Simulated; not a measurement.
# YbBPt2: the cost of one run

Program: the Python package of the program. Level of theory: DFT PBEsol, plane waves, PAW. These are calculated values, not measurements.

## (1) The structure

Symmetry: P6_222, No. 180, hexagonal system. Conventional cell: a = 5.471 Å, b = 5.471 Å, c = 7.552 Å, α = 90.00°, β = 90.00°, γ = 120.00°. Around Yb (site symmetry 222) lie 4 B at 3.01 Å and 10 Pt at 3.02 to 3.34 Å. Around B (site symmetry 222) lie 4 Pt at 2.10 Å and 4 Yb at 3.01 Å. Pt (site symmetry 2) has 2 B at 2.10 Å in its first shell of neighbours.

The script holds or builds the structure itself.

## (2) Script

The input, run_vcrelax.py:

```python
"""Relax cell and ions of YbBPt2."""

import json
import warnings

import dft
from ase import Atoms
from ase.neighborlist import neighbor_list
import numpy as np

params = {
    "functional": "pbesol",
    "ecut": 550,
    "k_density": 4.5,
    "filling": "Fermi-Dirac",
    "force_tol": 0.01,
}

def edges_and_angles(cell):
    cell = np.asarray(cell)
    a, b, c = np.linalg.norm(cell, axis=1)
    cosines = cell[1] @ cell[2] / (b * c), cell[0] @ cell[2] / (a * c), cell[0] @ cell[1] / (a * b)
    return (a, b, c, *np.degrees(np.arccos(cosines)))


def main() -> None:
    warnings.simplefilter("ignore", dft.DeckWarning)

    structure = (
        dft.Lattice.of((5.47073373, 0.0, 0.0), (-2.73536687, 4.73779439, 0.0), (0.0, 0.0, 7.552314))
        .atom("Yb", (0.5, 0.0, 0.5))
        .atom("Yb", (0.0, 0.5, 1 / 6))
        .atom("Yb", (0.5, 0.5, 5 / 6))
        .atom("B", (0.5, 0.0, 0.0))
        .atom("B", (0.0, 0.5, 2 / 3))
        .atom("B", (0.5, 0.5, 1 / 3))
        .atom("Pt", (0.852342, 0.704684, 0.5))
        .atom("Pt", (0.295316, 0.147658, 1 / 6))
        .atom("Pt", (0.852342, 0.147658, 5 / 6))
        .atom("Pt", (0.147658, 0.295316, 0.5))
        .atom("Pt", (0.704684, 0.852342, 1 / 6))
        .atom("Pt", (0.147658, 0.852342, 5 / 6))
    )

    # part of the cell is held
    base = (
        structure.calculation()
        .functional(params["functional"])
        .basis(params["ecut"])
        .kpoints(density=params["k_density"])  # sampling of the Brillouin zone
        .occupations(params["filling"])
        .relax(force_tolerance=params["force_tol"], fix_cell=["a", "angles"])  # relax until the tolerances are met
    )
    res = base.run(events_out="stream.ndjson")
    with open("stream.ndjson") as stream:
        events = [json.loads(line) for line in stream]
    steps = [e["data"] for e in events if e["event"] == "relax_step"]
    r = res.report
    for s in steps:
        flag = "" if s["accepted"] else "  (rejected)"
        print("step %2d  E = %.5f eV  largest force component = %.4f eV/A%s" % (s["step"], s["lagrangian_ev"], s["allowed_force_max_ev_ang"], flag))

    first, last = steps[0], steps[-1]
    symbols = [site.symbol for site in res.lattice.sites]
    print(f"energy gained {first['lagrangian_ev'] - last['lagrangian_ev']:.4f} eV in {len(steps) - 1} steps")
    for label, vectors in (("before", first["cell_ang"]), ("after", res.lattice.cell_ang)):
        print(label, "a b c (A) {:.4f} {:.4f} {:.4f}  angles {:.2f} {:.2f} {:.2f}".format(*edges_and_angles(vectors)), f" V = {abs(np.linalg.det(vectors)):.3f} A^3")
    print("final stress xx yy zz (GPa, compression positive):", np.round(np.diag(r["stress_gpa"]), 3) + 0.0)

    change = np.array(last["positions_ang"]) @ np.linalg.inv(last["cell_ang"]) - np.array(first["positions_ang"]) @ np.linalg.inv(first["cell_ang"])
    moved = np.linalg.norm(change @ np.array(last["cell_ang"]), axis=1)
    print("displacement within the cell, strain taken out (A):", " ".join(f"{s}:{d:.3f}" for s, d in zip(symbols, moved)))

    final = Atoms(symbols, positions=last["positions_ang"], cell=res.lattice.cell_ang, pbc=True)
    i, j, d = neighbor_list("ijd", final, 4.5)
    print("neighbours within 1.15 times the shortest distance of each atom (A)")
    for atom in range(len(final)):
        near = [m for m in np.argsort(d) if i[m] == atom]
        shell = [m for m in near if d[m] < 1.15 * d[near[0]]]
        print(f"{symbols[atom]}{atom} ({len(shell)}):", ", ".join(f"{symbols[j[m]]} {d[m]:.3f}" for m in shell))

    print("atom   start x y z (A)              end x y z (A)")
    for symbol, a, b in zip(symbols, first["positions_ang"], last["positions_ang"]):
        print(f"{symbol:3s}", " ".join(f"{v:8.4f}" for v in a), "  ", " ".join(f"{v:8.4f}" for v in b))

    for key in ("converged", "n_iterations", "n_electrons", "n_kpoints", "n_pw", "n_symmetry_ops", "free_energy_ev", "fermi_energy_ev"):
        print(f"{key:18s} {r[key]}")


if __name__ == "__main__":
    main()
```

## (3) The run

The run is started by

```
python run_vcrelax.py
```

Q: Estimate wall time and peak memory on 1 thread of Arm Neoverse V1, shared host.

About 31 min, with a peak of 1.6 GiB.
